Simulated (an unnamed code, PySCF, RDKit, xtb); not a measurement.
# Solving [AlGeHF3]+, step by step, part 2 of 2

Task: start from the formula [AlGeHF3]+ (charge +1), draw up candidate structures, narrow them down in stages, and characterise the one that lies lowest at 298.15 K.

xtb, the unnamed code and PySCF; isolated molecules. Earlier steps stand in the parts before.

## (11) c470a at CCSD(T)/def2-SVP

input.yaml reads:

```yaml
crystal:
  periodic: [false, false, false]
  atoms:
    - {symbol: Al, position_ang: [-0.373914, 2.033444, -0.470602]}
    - {symbol: F, position_ang: [-3.090193, -0.099050, -1.321497]}
    - {symbol: F, position_ang: [-0.280087, 3.188328, -1.621998]}
    - {symbol: F, position_ang: [-0.023918, 1.766328, 1.102421]}
    - {symbol: Ge, position_ang: [-1.380858, -0.095663, -1.486706]}
    - {symbol: H, position_ang: [-1.004522, -1.402376, -2.206063]}
basis:
  gaussian: {orbitals: def2-SVP}
total_charge: 1
correlation: {method: ccsd_t, frozen_orbitals: {Ge: 9, F: 1, H: 0, Al: 5}}
```

Started as:

```
$ dft run input.yaml --threads 2 --pin off --max-ram 4350MiB --events-out events.jsonl --progress --plain --runs-dir runs
```

Log, shortened:

```text
Warning: RAYON_NUM_THREADS=2 ignored (pool sized by the plan → 2); use --threads N
Functional definition: HF
  name "HF"
[...]
906 factors; integrals over basis functions are off by at most 1.2e-3 eV
[...]
mean field -71170.94940078 eV, -2615.4841490765 hartree, gradient 1.2e-6 eV, S^2 0.000000; 0 other end points of the search recorded, 0 dependent functions left out
17 core orbitals not correlated: weight in the atoms' cores, before any rotation towards them, 1.000 or more for the frozen orbitals, at most 0.000 for the correlated occupied ones
reference -71170.94940078 eV, -2615.4841490765 hartree; 19, 19 occupied and 61, 61 virtual orbitals, 906 factors
second order -22.31256406 eV of doubles, -0.00000000 eV of singles
cycle   1  -21.75845951 eV  change    5.5e-1 eV  update   1.4e-1
[...]
cycle  11  -22.48564596 eV  change    2.9e-5 eV  update   8.7e-6
perturbative correction -0.44720892 eV, -0.0164346248 hartree
Total energy: -71193.88225566 eV, -2616.3269159490 hartree
```

Wall time 5.1 s (2 threads of Intel Xeon 6975P-C (Granite Rapids), shared host).

## (12) Putting it together

Energies in kcal/mol from c947; G adds the thermal terms to the CCSD(T)/def2-SVP + MP2/def2-TZVPP - MP2/def2-SVP energy. The columns left of the relaxed level are at the tight-binding geometries.

```
label                 SMILES     spin  GFN2-xTB  HF/STO-3G  r2SCAN-D4/def2-SVP  B3LYP-D3(BJ)/6-311G**  HF/def2-SVP  MP2/def2-SVP  CCSD(T)/def2-SVP + MP2/def2-TZVPP - MP2/def2-SVP     G  share at equilibrium     T1
 c947   [F][AlH][F][Ge][F] ‡  singlet       0.0        0.0                 0.0                    0.0          0.0           0.0                                               0.0   0.0               100.0 %  0.015
c470a  [F][GeH+][Al]([F])[F]  singlet      47.4       13.7                23.8                   31.2         29.6          26.8                                              22.3  23.8               < 0.1 %  0.016
```

‡ marks the bonded skeleton alone, with all bonds drawn single: no Lewis structure was assigned that passes a check against the bond lengths.

Lowest found: c947, `[F][AlH][F][Ge][F]` ‡, a singlet of point group C1. Bond lengths: Al1–F2 1.645 Å, Al1–F4 1.784 Å, F3–Ge5 1.734 Å, F4–Ge5 2.048 Å, Al1–H6 1.538 Å. Angles: F2–Al1–F4 104.5°, Al1–F4–Ge5 139.4°, F3–Ge5–F4 86.5°, F2–Al1–H6 138.9°, F4–Al1–H6 116.7°.

```xyz
6

Al   -1.6778    0.1428    0.1120
F    -2.0450   -1.3397   -0.4978
F     1.5045   -0.9585   -0.4861
F    -0.3911    0.7588   -0.9585
Ge    1.3410    0.1126   -1.8404
H    -2.1114    1.0598    1.2684
```

‡ marks the bonded skeleton alone, with all bonds drawn single: no Lewis structure was assigned that passes a check against the bond lengths.

## (13) Density, orbitals and dipole (PBE0/def2-TZVPD)

input.yaml reads:

```yaml
crystal:
  periodic: [false, false, false]
  atoms:
    - {symbol: Al, position_ang: [-1.677798, 0.142825, 0.112009]}
    - {symbol: F, position_ang: [-2.045009, -1.339702, -0.497760]}
    - {symbol: F, position_ang: [1.504542, -0.958494, -0.486134]}
    - {symbol: F, position_ang: [-0.391052, 0.758849, -0.958460]}
    - {symbol: Ge, position_ang: [1.340998, 0.112607, -1.840399]}
    - {symbol: H, position_ang: [-2.111380, 1.059795, 1.268404]}
basis:
  gaussian:
    orbitals: def2-TZVPD
total_charge: 1
hamiltonian:
  xc: {name: PBE0}
output: {forces: true, orbitals: {seedname: orbitals}}
```

Started as:

```
$ dft run input.yaml --threads 2 --pin off --max-ram 4350MiB --events-out events.jsonl --progress --plain --runs-dir runs
```

Log, shortened:

```text
Warning: RAYON_NUM_THREADS=2 ignored (pool sized by the plan → 2); use --threads N
Functional definition: PBE0
  name "PBE0"
[...]
1362 factors; their error is unknown
[...]
mean field -71265.29098324 eV, -2618.9511382847 hartree, gradient 5.4e-5 eV, S^2 0.000000; 0 other end points of the search recorded, 0 dependent functions left out
[...]
reference -71265.29102446 eV, -2618.9511397997 hartree; 36, 36 occupied and 190, 190 virtual orbitals, 1362 factors
Total energy: -71265.29102446 eV, -2618.9511397997 hartree
Atom 0 at    -1.677798     0.142825     0.112009 Å, force     0.208167    -0.623509    -0.653214 eV/Å
Atom 1 at    -2.045009    -1.339702    -0.497760 Å, force     0.148863     0.692135     0.297686 eV/Å
Atom 2 at     1.504542    -0.958494    -0.486134 Å, force    -0.024194     0.420254    -0.555841 eV/Å
Atom 3 at    -0.391052     0.758849    -0.958460 Å, force    -0.121834    -0.173903     0.158132 eV/Å
Atom 4 at     1.340998     0.112607    -1.840399 Å, force    -0.172266    -0.375233     0.679810 eV/Å
Atom 5 at    -2.111380     1.059795     1.268404 Å, force    -0.038736     0.060257     0.073427 eV/Å
Dipole moment:     0.052099     0.673232    -0.164121 e Å
```

Wall time 6.3 s (2 threads of Intel Xeon 6975P-C (Granite Rapids), shared host); peak memory 0.69 GiB.

## (14) Frequencies after a tight-binding relaxation (GFN2-xTB)

start.xyz reads:

```xyz
6
c947
Al    -1.677798     0.142825     0.112009
F     -2.045009    -1.339702    -0.497760
F      1.504542    -0.958494    -0.486134
F     -0.391052     0.758849    -0.958460
Ge     1.340998     0.112607    -1.840399
H     -2.111380     1.059795     1.268404
```

Started as:

```
$ xtb start.xyz --gfn 2 --ohess tight --chrg 1
```

Log, shortened:

```text
* xtb version 6.7.1
[...]
          :  # basis functions                  33          :
[...]
          :  # electrons                        28          :
[...]
          :  Hamiltonian                  GFN2-xTB          :
[...]
          :  net charge                          1          :
          :  unpaired electrons                  0          :
[...]
   *** convergence criteria satisfied after 13 iterations ***
[...]
   *** GEOMETRY OPTIMIZATION CONVERGED AFTER 32 ITERATIONS ***
[...]
   *** convergence criteria satisfied after 3 iterations ***
[...]
         ::                     SUMMARY                     ::
         :::::::::::::::::::::::::::::::::::::::::::::::::::::
         :: total energy             -17.513971108417 Eh    ::
         :: gradient norm              0.000213830541 Eh/a0 ::
         :: HOMO-LUMO gap              3.243025585434 eV    ::
         ::.................................................::
         :: SCC energy               -17.548891390214 Eh    ::
         :: -> isotropic ES            0.115468990166 Eh    ::
         :: -> anisotropic ES          0.001107099294 Eh    ::
         :: -> anisotropic XC         -0.006130573102 Eh    ::
         :: -> dispersion             -0.002620969006 Eh    ::
         :: repulsion energy           0.034920281796 Eh    ::
         :: add. restraining           0.000000000000 Eh    ::
         :: total charge               1.000000000000 e     ::
         :::::::::::::::::::::::::::::::::::::::::::::::::::::
[...]
        14        2.0000           -0.6509444             -17.7131 (HOMO)
        15                         -0.5317654             -14.4701 (LUMO)
[...]
     #   Z          covCN         q      C6AA      α(0)
     1  13 Al       2.232     0.623   114.884    23.783
     2   9 F        0.672    -0.145    10.703     3.862
     3   9 F        0.716    -0.109    10.342     3.798
     4   9 F        1.183    -0.169    10.906     3.902
     5  32 Ge       1.230     0.746   259.370    34.328
     6   1 H        0.891     0.053     2.290     2.368
[...]
          | TOTAL ENERGY              -17.513971108417 Eh   |
          | TOTAL ENTHALPY            -17.492013926956 Eh   |
          | TOTAL FREE ENERGY         -17.535904474849 Eh   |
          | GRADIENT NORM               0.000213870953 Eh/α |
[...]
```

## (15) Electronic excitations (TD-CAM-B3LYP/def2-SVPD)

An in-house driver calls PySCF's response routines at TD-CAM-B3LYP/def2-SVPD; it has no typed input.

Log:

```text
coarse grid: 32144 points
cycle   1  E = -2618.8042994664  dE = -3.785e-01  |g| = 9.700e-01  |ddm| = 2.517e+00
cycle   2  E = -2618.6155801606  dE =  1.887e-01  |g| = 1.527e+00  |ddm| = 2.069e+00
cycle   3  E = -2618.9769348896  dE = -3.614e-01  |g| = 1.556e-01  |ddm| = 1.004e+00
cycle   4  E = -2618.9799917203  dE = -3.057e-03  |g| = 6.179e-02  |ddm| = 1.462e-01
cycle   5  E = -2618.9805945662  dE = -6.028e-04  |g| = 1.667e-02  |ddm| = 5.101e-02
cycle   6  E = -2618.9806315014  dE = -3.694e-05  |g| = 3.469e-03  |ddm| = 1.359e-02
cycle   7  E = -2618.9806335335  dE = -2.032e-06  |g| = 6.441e-04  |ddm| = 4.186e-03
final grid: 65112 points
cycle   8  E = -2618.9805692223  dE = -1.232e-07  |g| = 7.381e-04  |ddm| = 2.228e-03
cycle   9  E = -2618.9805691462  dE =  7.602e-08  |g| = 1.041e-03  |ddm| = 1.101e-03
cycle  10  E = -2618.9805693041  dE = -1.579e-07  |g| = 7.230e-05  |ddm| = 6.544e-04
cycle  11  E = -2618.9805693049  dE = -7.649e-10  |g| = 2.730e-05  |ddm| = 6.621e-05
converged SCF energy = -2618.9805693049

Static polarisability (au): isotropic 44.470, principal 40.126 41.758 51.524

Singlet excitations
state   eV       nm        f      main configurations
  1   6.2831    197.3   0.09453   H-1->L 0.56, H->L 0.41
  2   7.1201    174.1   0.01179   H->L 0.49, H-1->L 0.37, H-4->L 0.12
  3   7.3070    169.7   0.00039   H-4->L 0.86, H->L 0.10
  4   7.7798    159.4   0.17756   H->L+1 0.31, H-1->L+1 0.30, H-5->L 0.29
  5   8.0228    154.5   0.12263   H-5->L 0.41, H->L+1 0.24
  6   8.0405    154.2   0.00105   H-2->L 0.87
  7   8.1993    151.2   0.00255   H-3->L 0.88
  8   8.2617    150.1   0.20127   H->L+2 0.64, H-1->L+1 0.21

Triplet excitations (Tamm-Dancoff, eV): 4.3859 6.0208 6.9822
```

The roots found:

```
excited state  energy (eV)  strength
            1        6.283    0.0945
            2        7.120    0.0118
            3        7.307    0.0004
            4        7.780    0.1776
            5        8.023    0.1226
            6        8.040    0.0010
            7        8.199    0.0026
            8        8.262    0.2013
```

## (16) NMR shieldings (GIAO PBE0/pcSseg-1)

An in-house driver calls PySCF's response routines at GIAO PBE0/pcSseg-1; it has no typed input.

Log:

```text
coarse grid: 32144 points
cycle   1  E = -2618.3453908040  dE = -3.215e-01  |g| = 1.275e+00  |ddm| = 2.256e+00
cycle   2  E = -2617.7667368241  dE =  5.787e-01  |g| = 2.280e+00  |ddm| = 2.018e+00
cycle   3  E = -2618.5242987635  dE = -7.576e-01  |g| = 4.323e-01  |ddm| = 1.249e+00
cycle   4  E = -2618.5505010608  dE = -2.620e-02  |g| = 1.128e-01  |ddm| = 2.423e-01
cycle   5  E = -2618.5519554112  dE = -1.454e-03  |g| = 4.832e-02  |ddm| = 6.638e-02
cycle   6  E = -2618.5522391970  dE = -2.838e-04  |g| = 6.271e-03  |ddm| = 2.395e-02
cycle   7  E = -2618.5522456195  dE = -6.423e-06  |g| = 1.042e-03  |ddm| = 4.204e-03
final grid: 65112 points
cycle   8  E = -2618.5521454744  dE = -9.398e-08  |g| = 1.198e-03  |ddm| = 1.435e-03
cycle   9  E = -2618.5521451343  dE =  3.401e-07  |g| = 1.906e-03  |ddm| = 1.358e-03
cycle  10  E = -2618.5521456710  dE = -5.368e-07  |g| = 2.001e-04  |ddm| = 8.903e-04
cycle  11  E = -2618.5521456757  dE = -4.700e-09  |g| = 5.388e-05  |ddm| = 1.163e-04
cycle  12  E = -2618.5521456761  dE = -4.106e-10  |g| = 9.837e-06  |ddm| = 3.060e-05
converged SCF energy = -2618.5521456761

GIAO shielding tensors (ppm)
atom      isotropic    diamagn.    paramagn.     s11        s22        s33       span
  0 Al     474.340     791.169    -316.829    389.736    397.950    635.334    245.598
  1 F      322.255     466.921    -144.665    223.243    298.983    444.540    221.296
  2 F       42.097     476.957    -434.860   -289.820     22.125    393.985    683.805
  3 F      247.441     475.788    -228.348    134.562    211.009    396.751    262.189
  4 Ge    1622.103    2751.299   -1129.196   1095.322   1376.819   2394.169   1298.847
  5 H       26.074      26.130      -0.056     22.380     23.292     32.550     10.170
```

Isotropic shieldings (absolute, not shifts):

```
atoms  shielding (ppm)
  Al1            474.3
   F2            322.3
   F3             42.1
   F4            247.4
  Ge5           1622.1
   H6            26.07
```

## (17) One electron fewer at the same geometry (PBE0/def2-TZVPD)

Edit input.yaml of step 13 so:

```diff
@@ -12,5 +12,7 @@
     orbitals: def2-TZVPD
-total_charge: 1
 hamiltonian:
   xc: {name: PBE0}
-output: {forces: true, orbitals: {seedname: orbitals}}
+magnetization:
+  spin_polarized: true
+  initial_magnetization: 1
+total_charge: 2
```

Started as:

```
$ dft run input.yaml --threads 2 --pin off --max-ram 4350MiB --events-out events.jsonl --progress --plain --runs-dir runs
```

Log:

```text
Warning: RAYON_NUM_THREADS=2 ignored (pool sized by the plan → 2); use --threads N
[... 2 set-up lines as earlier in the session ...]
  parameter a = 0.25
  parameter kappa = 0.804
  parameter beta = 0.06672455060314922
  exchange = (1 - a)*pbe_x(kappa = kappa, mu = beta*pi^2/3) + a*exact_x
  correlation = pbe_c(beta = beta)
1362 factors; their error is unknown
mean field evaluation 1: about -71214.8384 eV, gradient 1.1e2 eV
mean field evaluation 2: about -70883.3054 eV, gradient 2.5e2 eV
mean field evaluation 4: about -71244.3583 eV, gradient 3.1e1 eV
mean field evaluation 8: about -71247.7910 eV, gradient 1.1e0 eV
mean field evaluation 16: about -71248.0632 eV, gradient 4.7e-3 eV
mean field evaluation 32: about -71247.8196 eV, gradient 2.2e0 eV
mean field -71248.06323092 eV, -2618.3180300645 hartree, gradient 3.9e-5 eV, S^2 0.760794; 2 other end points of the search recorded, 0 dependent functions left out
reference -71248.06327062 eV, -2618.3180315233 hartree; 36, 35 occupied and 190, 191 virtual orbitals, 1362 factors
Total energy: -71248.06327062 eV, -2618.3180315233 hartree
```

Run time: 12 s. Hardware: 2 threads of Intel Xeon 6975P-C (Granite Rapids), shared host; peak memory 0.91 GiB.

Difference from the parent: 17.23 eV.

## (18) One electron more at the same geometry (PBE0/def2-TZVPD)

Edit input.yaml of step 17 so:

```diff
@@ -17,2 +17,3 @@
   initial_magnetization: 1
-total_charge: 2
+scf:
+  lower_state_search: "off"
```

Started as:

```
$ dft run input.yaml --threads 2 --pin off --max-ram 4350MiB --events-out events.jsonl --progress --plain --runs-dir runs
```

Log, shortened:

```text
Warning: RAYON_NUM_THREADS=2 ignored (pool sized by the plan → 2); use --threads N
[... 2 set-up lines as earlier in the session ...]
[...]
1362 factors; their error is unknown
[...]
mean field -71271.44650642 eV, -2619.1773495893 hartree, gradient 1.9e-6 eV, S^2 0.755245; 0 other end points of the search recorded, 0 dependent functions left out
reference -71271.44655220 eV, -2619.1773512719 hartree; 37, 36 occupied and 189, 190 virtual orbitals, 1362 factors
Total energy: -71271.44655220 eV, -2619.1773512719 hartree
Checks for a lower state left out: stability, starts, cluster_reference, orbital_swaps, neighbouring_geometries, increment
```

It took 6 s on 2 threads of Intel Xeon 6975P-C (Granite Rapids), shared host; peak memory 0.77 GiB.

Parent less the species with the added electron: 6.16 eV.

## (19) The triplet at the same geometry (PBE0/def2-TZVPD)

Edit input.yaml of step 18 so:

```diff
@@ -1 +1,3 @@
+basis:
+  gaussian: {orbitals: def2-TZVPD}
 crystal:
@@ -9,11 +11,4 @@
     - {symbol: H, position_ang: [-2.111380, 1.059795, 1.268404]}
-basis:
-  gaussian:
-    orbitals: def2-TZVPD
-hamiltonian:
-  xc: {name: PBE0}
-magnetization:
-  spin_polarized: true
-  initial_magnetization: 1
-scf:
-  lower_state_search: "off"
+total_charge: 1
+hamiltonian: {xc: {name: PBE0}}
+magnetization: {spin_polarized: true, initial_magnetization: 2}
```

Started as:

```
$ dft run input.yaml --threads 2 --pin off --max-ram 4350MiB --events-out events.jsonl --progress --plain --runs-dir runs
```

Log, shortened:

```text
Warning: RAYON_NUM_THREADS=2 ignored (pool sized by the plan → 2); use --threads N
[... 7 set-up lines as earlier in the session ...]
1362 factors; their error is unknown
mean field evaluation 1: about -71239.3399 eV, gradient 7.7e1 eV
mean field evaluation 2: about -70908.1432 eV, gradient 2.1e2 eV
mean field evaluation 4: about -71258.9482 eV, gradient 1.3e1 eV
mean field evaluation 8: about -71260.7332 eV, gradient 1.2e0 eV
mean field evaluation 16: about -71261.0086 eV, gradient 4.5e-3 eV
mean field -71261.00862037 eV, -2618.7937643521 hartree, gradient 1.9e-5 eV, S^2 2.003591; 0 other end points of the search recorded, 0 dependent functions left out
reference -71261.00866176 eV, -2618.7937658732 hartree; 37, 35 occupied and 189, 191 virtual orbitals, 1362 factors
Total energy: -71261.00866176 eV, -2618.7937658732 hartree
```

It took 10 s on 2 threads of Intel Xeon 6975P-C (Granite Rapids), shared host; peak memory 0.87 GiB.

It lies 4.28 eV above the singlet.

## (20) What came out

The summary covers parts 1 to 2.

| quantity | value |
| --- | --- |
| lowest structure found | [F][AlH][F][Ge][F] ‡, singlet, C1 |
| next finalist | [F][GeH+][Al]([F])[F], singlet, 23.8 kcal/mol higher in G |
| share at equilibrium, among the finalists | 100.0 % |
| funnel | 20 starts, 16 minima at GFN2-xTB, 7 screening runs, 3 relaxed, 2 ranked |
| harmonic wavenumbers, lowest and highest (B3LYP-D3(BJ)/6-311G**) | 15 and 2125 cm⁻¹ |
| rotational constants, same geometry | 0.1807, 0.03931, 0.03643 cm⁻¹ |
| HOMO energy (PBE0/def2-TZVPD) | -15.02 eV |
| LUMO energy (PBE0/def2-TZVPD) | -8.38 eV |
| HOMO–LUMO gap (PBE0/def2-TZVPD) | 6.64 eV |
| lowest excitation (TD-CAM-B3LYP/def2-SVPD) | 6.28 eV (f = 0.095) |
| strongest of the states computed, same level | 8.26 eV (f = 0.201) |
| lowest triplet excitation, same level, Tamm-Dancoff | 4.39 eV |
| vertical ionisation energy | 17.23 eV |
| vertical recombination energy (electron added) | 6.16 eV |
| vertical triplet less singlet | +4.28 eV |

What this shows: `[F][AlH][F][Ge][F]` ‡ comes out lowest. Among the finalists first place is clear (23.8 kcal/mol); structures outside the list aren't covered. GFN2-xTB, HF/STO-3G, r2SCAN-D4/def2-SVP, B3LYP-D3(BJ)/6-311G**, HF/def2-SVP and MP2/def2-SVP already put its bonding pattern lowest among the structures in one piece. 2 minima inside the window were never screened. A loose complex, c690, lay +0.9 kcal/mol from the best structure in one piece at the screening level; it was neither relaxed nor ranked, and may be the true minimum. Lowest found is not proven lowest: the search is finite, and each finalist counts with one conformer. Patterns outside the rules of the enumeration were met only by chance.

‡ marks the bonded skeleton alone, with all bonds drawn single: no Lewis structure was assigned that passes a check against the bond lengths.
